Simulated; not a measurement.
# F on a two-dimensional sheet of WS₂ of the 1T type: a line through an energy map, part 2 of 2

One line of a two-coordinate grid on F on a two-dimensional sheet of WS₂ of the 1T type (3 atoms of substrate and one adsorbate in a 1 × 1 cell): height of F4 above the plane of S2 is varied, at position of F4 along the long diagonal of the hexagonal surface cell, from above S2 = 1.83 Å.

DFT PBE+D3(BJ), scalar-relativistic, plane waves, PAW. Earlier steps stand in the parts before.

### 6 The run at (1.83 Å, 1.77 Å)

input.yaml

```yaml
crystal:
  lattice:
    - [3.1686762138, 0.0, 0.0]
    - [-1.5843381069, 2.7441540975, 0.0]
    - [0.0, 0.0, 20.185733889]
  atoms:
    - { symbol: W, position: [0.0, 0.0, 0.2770702802] }
    - { symbol: S, position: [0.3333333333, 0.6666666667, 0.3559808094] }
    - { symbol: S, position: [0.6666666667, 0.3333333333, 0.1981597509] }
    - { symbol: F, position: [0.6666666667, 0.3333333333, 0.4436664992], spin: 1.0 }
basis:
  ecutwfc: 420
kpoints:
  mp_grid: { grid: [9, 9, 1] }
hamiltonian:
  xc: pbe
  pseudopotentials: { kind: paw, paw: { folder: soft_1 } }
  dispersion: d3bj
scf:
  occupations: { method: gaussian, width: 0.1 }
output:
  forces: true
  eigenvalues: true
  populations: true
magnetization:
  spin_polarized: true
efield:
  axis: 3
  dipole_correction: true
  ramp_width: 0.04
```

The run is started by

```
dft run input.yaml --threads 1 --pin off --max-ram 3072MiB --backend cpu --events-out ev --progress --plain --runs-dir out
```

What it wrote, cut to the lines that bear on the results:

```text
Warning: RAYON_NUM_THREADS=1 ignored (pool sized by the plan → 1); use --threads N
[...]
Pseudopotentials: kind: paw
Pseudopotential: W, paw, valence charge 14, recommended cutoff 420 eV (normal), <dir>
Pseudopotential: S, paw, valence charge 6, recommended cutoff 420 eV (normal), <dir>
Pseudopotential: F, paw, valence charge 7, recommended cutoff 420 eV (normal), <dir>
Functional definition: PBE
[...]
Crystal: 4 atoms, lattice volume = 175.522 Å³
Basis set: ecut = 420 eV, 3415 PW (Γ), exchange–correlation on 48×48×270 points (8 copies of the dense FFT grid, shifted against one another)
Bands: 21, of which v1, the nominal top of the filled ones, is band 17 counted from 1 (16 counted from 0)
Symmetry: 6 space group operations
k-points: 12 of 81 (time reversal used)
[...]
Starting moments: Σ|m| = 1 μB on 1 of 4 sites
[...]
Free energy (F): -12998.394496 eV
[...]
E sigma→0 (E₀):  -12998.387176 eV
Entropy (-TS):   -0.014640 eV (-3.660 meV/atom)
Fermi energy:    -1.628307 eV
Dipole field:    D = -0.261664 V/Å  (p = -0.253813 e·Å, saw-weighted, corrected)
Work function:   Φ+ = 10.3044 eV   Φ− = 5.0225 eV
Levels:          The Fermi level and band energies are counted from a zero that moves with the ramp; work functions are not
[...]
--- Forces (eV/Å), atoms counted from 1 ---
  atom   1  W      0.00000000    -0.00000000    -0.18836801
  atom   2  S      0.00000000     0.00000000     1.17705257
  atom   3  S      0.00000000    -0.00000000     0.13286165
  atom   4  F      0.00000000    -0.00000000    -1.12152648
[...]
--- Band table (eV; the first three rows and the last of 24) ---
[... band rows left out ...]
[...]
--- Löwdin populations: 4 sites ---
  site symbol       q [e]    m [muB]
     0      W     13.5578     0.0450
     1      S      5.7050     0.0758
     2      S      6.1079     0.0193
     3      F      7.3397     0.2687
  spilling = 0.008776 (of n_electrons = 33.000000)
```

Run time: 27 s. Hardware: 1 thread of Arm Neoverse N1, shared host; peak memory 0.4 GiB.

This gives work function 10.30 eV (top face), 5.02 eV (bottom face); dipole along +c -0.254 e·Å per cell.

### 7 Point (1.83 Å, 2.17 Å)

Changes to input.yaml since step 6:

```diff
@@ -9,3 +9,3 @@
     - { symbol: S, position: [0.6666666667, 0.3333333333, 0.1981597509] }
-    - { symbol: F, position: [0.6666666667, 0.3333333333, 0.4436664992], spin: 1.0 }
+    - { symbol: F, position: [0.6666666667, 0.3333333333, 0.4634824743], spin: 1.0 }
 basis:
```

The run is started by

```
dft run input.yaml --threads 1 --pin off --max-ram 3072MiB --backend cpu --events-out ev --progress --plain --runs-dir out
```

What it wrote, cut to the lines that bear on the results:

```text
Warning: RAYON_NUM_THREADS=1 ignored (pool sized by the plan → 1); use --threads N
[...]
[... 5 set-up lines as earlier in the session ...]
[...]
Crystal: 4 atoms, lattice volume = 175.522 Å³
Basis set: ecut = 420 eV, 3415 PW (Γ), exchange–correlation on 48×48×270 points (8 copies of the dense FFT grid, shifted against one another)
Bands: 21, of which v1, the nominal top of the filled ones, is band 17 counted from 1 (16 counted from 0)
[... 1 set-up line as earlier in the session ...]
k-points: 12 of 81 (time reversal used)
[...]
Starting moments: Σ|m| = 1 μB on 1 of 4 sites
[...]
Free energy (F): -12997.985503 eV
[...]
E sigma→0 (E₀):  -12997.976027 eV
Entropy (-TS):   -0.018953 eV (-4.738 meV/atom)
Fermi energy:    -1.639254 eV
Dipole field:    D = -0.275963 V/Å  (p = -0.267682 e·Å, saw-weighted, corrected)
Work function:   Φ+ = 10.4893 eV   Φ− = 4.9187 eV
Levels:          The Fermi level and band energies are counted from a zero that moves with the ramp; work functions are not
[...]
--- Forces (eV/Å), atoms counted from 1 ---
  atom   1  W      0.00000000    -0.00000000    -0.05579072
  atom   2  S     -0.00000000     0.00000000     0.67568080
  atom   3  S     -0.00000000    -0.00000000     0.16802828
  atom   4  F      0.00000000    -0.00000000    -0.78792258
[...]
--- Band table (eV; the first three rows and the last of 24) ---
[... band rows left out ...]
[...]
--- Löwdin populations: 4 sites ---
  site symbol       q [e]    m [muB]
     0      W     13.5416    -0.0362
     1      S      5.8343     0.0078
     2      S      6.1110    -0.0091
     3      F      7.2452     0.5994
  spilling = 0.008119 (of n_electrons = 33.000000)
```

Wall time 26 s (1 thread of Arm Neoverse N1, shared host); peak memory 0.4 GiB.

Read from this run: work function 10.49 eV (top face), 4.92 eV (bottom face); dipole along +c -0.268 e·Å per cell.

### 8 Point (1.83 Å, 2.67 Å)

Changes to input.yaml since step 7:

```diff
@@ -9,3 +9,3 @@
     - { symbol: S, position: [0.6666666667, 0.3333333333, 0.1981597509] }
-    - { symbol: F, position: [0.6666666667, 0.3333333333, 0.4634824743], spin: 1.0 }
+    - { symbol: F, position: [0.6666666667, 0.3333333333, 0.4882524432], spin: 1.0 }
 basis:
```

The run is started by

```
dft run input.yaml --threads 1 --pin off --max-ram 3072MiB --backend cpu --events-out ev --progress --plain --runs-dir out
```

What it wrote, cut to the lines that bear on the results:

```text
Warning: RAYON_NUM_THREADS=1 ignored (pool sized by the plan → 1); use --threads N
[...]
[... 5 set-up lines as earlier in the session ...]
[...]
Crystal: 4 atoms, lattice volume = 175.522 Å³
Basis set: ecut = 420 eV, 3415 PW (Γ), exchange–correlation on 48×48×270 points (8 copies of the dense FFT grid, shifted against one another)
Bands: 21, of which v1, the nominal top of the filled ones, is band 17 counted from 1 (16 counted from 0)
[... 1 set-up line as earlier in the session ...]
k-points: 12 of 81 (time reversal used)
[...]
Starting moments: Σ|m| = 1 μB on 1 of 4 sites
[...]
Free energy (F): -12997.681701 eV
[...]
E sigma→0 (E₀):  -12997.669613 eV
Entropy (-TS):   -0.024177 eV (-6.044 meV/atom)
Fermi energy:    -1.599934 eV
Dipole field:    D = -0.276406 V/Å  (p = -0.268113 e·Å, saw-weighted, corrected)
Work function:   Φ+ = 10.4792 eV   Φ− = 4.8997 eV
Levels:          The Fermi level and band energies are counted from a zero that moves with the ramp; work functions are not
[...]
--- Forces (eV/Å), atoms counted from 1 ---
  atom   1  W      0.00000000    -0.00000000     0.04549635
  atom   2  S      0.00000000     0.00000000     0.31071463
  atom   3  S     -0.00000000    -0.00000000     0.09615798
  atom   4  F      0.00000000    -0.00000000    -0.45235048
[...]
--- Band table (eV; the first three rows and the last of 24) ---
[... band rows left out ...]
[...]
--- Löwdin populations: 4 sites ---
  site symbol       q [e]    m [muB]
     0      W     13.5366     0.0139
     1      S      5.9209     0.0049
     2      S      6.1120     0.0050
     3      F      7.1765     0.7740
  spilling = 0.007698 (of n_electrons = 33.000000)
```

Run time: 28 s. Hardware: 1 thread of Arm Neoverse N1, shared host; peak memory 0.4 GiB.

This gives work function 10.48 eV (top face), 4.90 eV (bottom face); dipole along +c -0.268 e·Å per cell.

### 9 The run at (1.83 Å, 3.37 Å)

Changes to input.yaml since step 8:

```diff
@@ -9,3 +9,3 @@
     - { symbol: S, position: [0.6666666667, 0.3333333333, 0.1981597509] }
-    - { symbol: F, position: [0.6666666667, 0.3333333333, 0.4882524432], spin: 1.0 }
+    - { symbol: F, position: [0.6666666667, 0.3333333333, 0.5229303996], spin: 1.0 }
 basis:
```

The run is started by

```
dft run input.yaml --threads 1 --pin off --max-ram 3072MiB --backend cpu --events-out ev --progress --plain --runs-dir out
```

What it wrote, cut to the lines that bear on the results:

```text
[...]
SCF converged after 13 iterations
Magnetization: 0.8682 μB (16.9341 up, 16.0659 down)
Absolute magnetization: 0.8905 μB (∫|ρ↑−ρ↓|, with the PAW one-centre terms)
Spin contamination: 0.0425 ħ² per cell (⟨S²⟩ above its minimum at these occupations)
Per-site moments (μB) at R_I (Å): [(0.0023623026101553682, 1.0006047297706897), (0.0007761900564181195, 1.0006047297706897), (0.0005872783888403023, 1.000604730317466), (0.868822576785162, 1.307078938188144)]
Free energy (F): -12997.455475 eV
[...]
E sigma→0 (E₀):  -12997.444873 eV
Entropy (-TS):   -0.021205 eV (-5.301 meV/atom)
Fermi energy:    -1.601803 eV
Dipole field:    D = -0.273715 V/Å  (p = -0.265502 e·Å, saw-weighted, corrected)
Work function:   Φ+ = 10.4729 eV   Φ− = 4.9477 eV
Levels:          The Fermi level and band energies are counted from a zero that moves with the ramp; work functions are not
[...]
--- Forces (eV/Å), atoms counted from 1 ---
  atom   1  W      0.00000000     0.00000000     0.06165764
  atom   2  S      0.00000000     0.00000000     0.13119717
  atom   3  S     -0.00000000    -0.00000000     0.03280688
  atom   4  F      0.00000000    -0.00000000    -0.22567312
[...]
--- Band table (eV; the first three rows and the last of 24) ---
  k-point 0 ↑: bands = ["-76.3768", "-40.5300", "-40.5124", "-40.5124", "-22.1678", "-16.9676", "-15.4409", "-8.5718", "-5.5249", "-5.5249", "-4.6092", "-3.2530", "-3.2530", "-2.8836", "-2.2586", "-2.2136", "-2.2136", "-1.8281", "-1.8281", "2.0414", "2.0414"]
[...]
--- Löwdin populations: 4 sites ---
  site symbol       q [e]    m [muB]
     0      W     13.5369     0.0034
     1      S      5.9821     0.0005
     2      S      6.1125     0.0010
     3      F      7.1234     0.8659
  spilling = 0.007428 (of n_electrons = 33.000000)
```

It took 27 s on 1 thread of Arm Neoverse N1, shared host; peak memory 0.4 GiB.

Read from this run: work function 10.47 eV (top face), 4.95 eV (bottom face); dipole along +c -0.266 e·Å per cell.

### 10 Results

What follows sums up all 2 parts.

| height of F4 above the plane of S2 (Å) | step | energy (eV) | slope (eV per Å) | magnetic moment (μB per cell) | work function of the top face (eV) | dipole moment (e·Å) |
| --- | --- | --- | --- | --- | --- | --- |
| −0.30 | 3 | 6.52 | −0.5 | 0.00 | 4.3 | 0.01 |
| 0.22 | 4 | 5.00 | −4.6 | 0.00 | 4.3 | 0.02 |
| 0.74 | 5 | 1.97 | −5.8 | 0.00 | 6.4 | −0.06 |
| 1.25 | – | 0.00 | −1.6 | 0.11 | 8.8 | −0.18 |
| 1.77 | 6 | 0.018 | 1.1 | 0.41 | 10.3 | −0.25 |
| 2.17 | 7 | 0.43 | 0.8 | 0.56 | 10.5 | −0.27 |
| 2.67 | 8 | 0.73 | 0.5 | 0.79 | 10.5 | −0.27 |
| 3.37 | 9 | 0.96 | 0.2 | 0.87 | 10.5 | −0.27 |

Energies count from the lowest point of the line. Rows without a step come from runs not printed here or follow by symmetry. Slopes come from the forces (and the stress, where the cell changes), not from differences of energies.

In words: Of the points computed the energy is lowest at 1.25 Å. The highest point computed, at −0.30 Å, lies 6.52 eV above the lowest. This is one cut through a surface in two coordinates; the map's lowest point lies off it. The host is rigid and the atom is kept to this plane, so wells and barriers of the map are not those of diffusion. Spin-orbit coupling is left out for W.
